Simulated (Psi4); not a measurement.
**C2H5InO (SMILES C[C](=O)[InH2]): wB97X-V/def2-SVP (core potential)**

Aim: the vertical singlet–triplet gap of C2H5InO at wB97X-V/def2-SVP (core potential), from 2 runs. 

Program for the calculation: Psi4 1.11.

2 further runs of the same task are left out: 2 set aside as unsound or not needed.

## Step 1: Starting point

C2H5InO has 9 atoms, charge 0, and is taken as a singlet. As SMILES, `C[C](=O)[InH2]`. The shape is that of a PBE0-D4/def2-TZVP optimisation.

Bond lengths: C1–C2 1.499 Å, C2–O3 1.209 Å, C2–In4 2.211 Å, C1–H5 1.093 Å, C1–H6 1.095 Å, C1–H7 1.095 Å, In4–H8 1.725 Å, In4–H9 1.725 Å. Some angles: C1–C2–O3 122.1°, C1–C2–In4 127.4°, O3–C2–In4 110.5°, C2–C1–H5 111.2°, C2–C1–H6 109.2°, C2–C1–H7 109.1°, C2–In4–H8 118.8°, C2–In4–H9 118.8°, H5–C1–H6 110.2°, H5–C1–H7 110.2°.

## Step 2: The energy at wB97X-V/def2-SVP (core potential)

calc.py

```python
import psi4

psi4.set_memory('1600 MB')
psi4.set_num_threads(1)
psi4.set_output_file('c2h5ino.out', False)

m = psi4.geometry("""
C      0.344400     1.188000    -0.839100
C      0.607000    -0.087100    -0.096200
O      1.705800    -0.590300    -0.051600
In    -0.847800    -1.304800     1.038800
H      1.255300     1.565500    -1.309800
H     -0.427200     1.011100    -1.595100
H     -0.058700     1.931600    -0.144300
H     -1.599800    -2.644700     0.254600
H     -0.978900    -1.069400     2.742600
symmetry c1
no_reorient
no_com
""")

psi4.set_options({
    'basis': 'def2-SVP',
    'reference': 'rks',
    'puream': True,
    'e_convergence': 1e-09,
    'd_convergence': 1e-08,
    'scf_type': 'pk',
    'dft_radial_points': 99,
    'dft_spherical_points': 590,
})

e_tot = psi4.energy('wb97x-v')
print('E =', round(e_tot, 9))
```

On the command line:

```sh
$ python calc.py
```

c2h5ino.out, cut to the lines that bear on the results:

```text
[...]
    !!!  WARNING: ECP capability is in beta. Please check occupations closely.  !!!
[...]
  Running in c1 symmetry.
[...]
  Nuclear repulsion =  172.106924014638565
[...]
  Multiplicity = 1
[...]
  Nalpha       = 23
  Nbeta        = 23
[...]
    Number of basis functions: 93
[...]
   @RKS iter   1:  -344.18849014091921   -1.51555e+00   5.68557e-03 DIIS/ADIIS
[...]
   @RKS iter  13:  -344.33545071860920   -2.13163e-11   7.59021e-09 DIIS
[...]
    Orbital Energies [Eh]
    ---------------------
    Doubly Occupied:
       1A    -19.221766     2A    -10.365232     3A    -10.289802
       4A     -4.787077     5A     -3.203914     6A     -3.190405
       7A     -3.190110     8A     -1.167302     9A     -0.891298
      10A     -0.883844    11A     -0.881883    12A     -0.881515
      13A     -0.879082    14A     -0.866475    15A     -0.647657
      16A     -0.584865    17A     -0.556716    18A     -0.545241
      19A     -0.516447    20A     -0.471426    21A     -0.458116
      22A     -0.388994    23A     -0.308136
[...]
  @RKS Final Energy:  -344.33545071860920
   => Energetics <=
    Nuclear Repulsion Energy =            172.1069240146385653
    One-Electron Energy =                -885.7036713072538987
    Two-Electron Energy =                 395.0860237266374497
    DFT Exchange-Correlation Energy =     -26.0039868291584142
    Empirical Dispersion Energy =           0.0000000000000000
    VV10 Nonlocal Energy =                  0.1792596765270812
    Total Energy =                       -344.3354507186091951
[...]
 Multipole Moments:
 ------------------------------------------------------------------------------------
     Multipole            Electronic (a.u.)      Nuclear  (a.u.)        Total (a.u.)
 ------------------------------------------------------------------------------------
 L = 1.  Multiply by 2.5417464519 to convert [e a0] to [Debye]
 Dipole X            :         -0.3119502           -0.4881163           -0.8000665
 Dipole Y            :         47.2965082          -46.7210218            0.5754864
 Dipole Z            :        -29.9050631           29.7408877           -0.1641754
 Magnitude           :                                                    0.9991219
[...]
```

Standard output:

```text
E = -344.335450719
```

It took 2 min on 1 thread of Intel Xeon 6975P-C (Granite Rapids), shared host; peak memory 0.98 GiB.

## Step 3: The triplet at the same level

c2h5ino.xyz

```xyz
9
C2H5InO
C      0.344400     1.188000    -0.839100
C      0.607000    -0.087100    -0.096200
O      1.705800    -0.590300    -0.051600
In    -0.847800    -1.304800     1.038800
H      1.255300     1.565500    -1.309800
H     -0.427200     1.011100    -1.595100
H     -0.058700     1.931600    -0.144300
H     -1.599800    -2.644700     0.254600
H     -0.978900    -1.069400     2.742600
```

run_ase.py

```python
import numpy as np
from ase.calculators.psi4 import Psi4
from ase.io import read

atoms = read('c2h5ino.xyz')
calc = Psi4(atoms=atoms, method='wb97x-v', basis='def2-SVP', memory='1600MB', num_threads=1, charge=0, multiplicity=3, label='psi4-calc', reference='uks')
calc.psi4.set_options({'puream': True, 'e_convergence': 1e-09, 'd_convergence': 1e-08, 'scf_type': 'pk', 'dft_radial_points': 99, 'dft_spherical_points': 590, 'maxiter': 100})
atoms.calc = calc

print(f'energy: {atoms.get_potential_energy():.6f} eV')
```

On the command line:

```sh
$ python run_ase.py
```

psi4-calc.dat, cut to the lines that bear on the results:

```text
[...]
    !!!  WARNING: ECP capability is in beta. Please check occupations closely.  !!!
[...]
  Running in c1 symmetry.
[...]
  Nuclear repulsion =  172.106924014638622
[...]
  Multiplicity = 3
[...]
  Nalpha       = 24
  Nbeta        = 22
[...]
    Number of basis functions: 93
[...]
   @UKS iter   1:  -344.06754097615175   -1.38156e+00   5.57694e-03 DIIS/ADIIS
[...]
   @UKS iter  20:  -344.22674756633603   -2.94449e-11   5.54085e-09 DIIS
[...]
   @S^2 Observed:                2.009717131E+00
[...]
    Orbital Energies [Eh]
    ---------------------
    Alpha Occupied:
       1A    -19.240022     2A    -10.300463     3A    -10.297674
       4A     -4.802818     5A     -3.219416     6A     -3.208044
       7A     -3.204620     8A     -1.183347     9A     -0.907024
      10A     -0.900232    11A     -0.896923    12A     -0.895954
      13A     -0.895326    14A     -0.863478    15A     -0.658612
      16A     -0.596342    17A     -0.559083    18A     -0.552936
      19A     -0.522890    20A     -0.491623    21A     -0.476406
      22A     -0.403398    23A     -0.338438    24A     -0.199352
    Alpha Virtual:
      25A     -0.004382    26A      0.084722    27A      0.111547
[...]
  @UKS Final Energy:  -344.22674756633603
   => Energetics <=
    Nuclear Repulsion Energy =            172.1069240146386221
    One-Electron Energy =                -885.5158045289958864
    Two-Electron Energy =                 395.0231405046248483
    DFT Exchange-Correlation Energy =     -26.0202295924505052
    Empirical Dispersion Energy =           0.0000000000000000
    VV10 Nonlocal Energy =                  0.1792220358469414
    Total Energy =                       -344.2267475663360301
[...]
 Multipole Moments:
 ------------------------------------------------------------------------------------
     Multipole            Electronic (a.u.)      Nuclear  (a.u.)        Total (a.u.)
 ------------------------------------------------------------------------------------
 L = 1.  Multiply by 2.5417464519 to convert [e a0] to [Debye]
 Dipole X            :        -33.3198003           32.4147416           -0.9050587
 Dipole Y            :        -31.9990204           32.2816907            0.2826703
 Dipole Z            :         28.6034361          -28.5561263            0.0473099
 Magnitude           :                                                    0.9493535
[...]
```

The script printed:

```text
energy: -9366.886908 eV
```

Wall time 3.1 min (1 thread of Intel Xeon 6975P-C (Granite Rapids), shared host); peak memory 1 GiB.

## Step 4: What came out

Level: wB97X-V/def2-SVP (core potential).

| quantity | value |
| --- | --- |
| singlet: total energy | -344.33545 Eh |
| singlet: dipole moment | 2.54 D |
| singlet: HOMO energy | -8.38 eV |
| singlet: LUMO energy | 0.12 eV |
| singlet: HOMO–LUMO gap | 8.50 eV |
| triplet: total energy | -344.22675 Eh |
| triplet: dipole moment | 2.41 D |
| triplet: HOMO energy (highest over α and β) | -5.42 eV |
| triplet: LUMO energy (lowest over α and β) | -1.34 eV |
| triplet: ⟨S²⟩ | 2.010 |
| vertical energy of the triplet above the singlet | 2.958 eV |

**Reading.** At this shape the triplet lies 2.96 eV (68 kcal/mol) above the singlet.
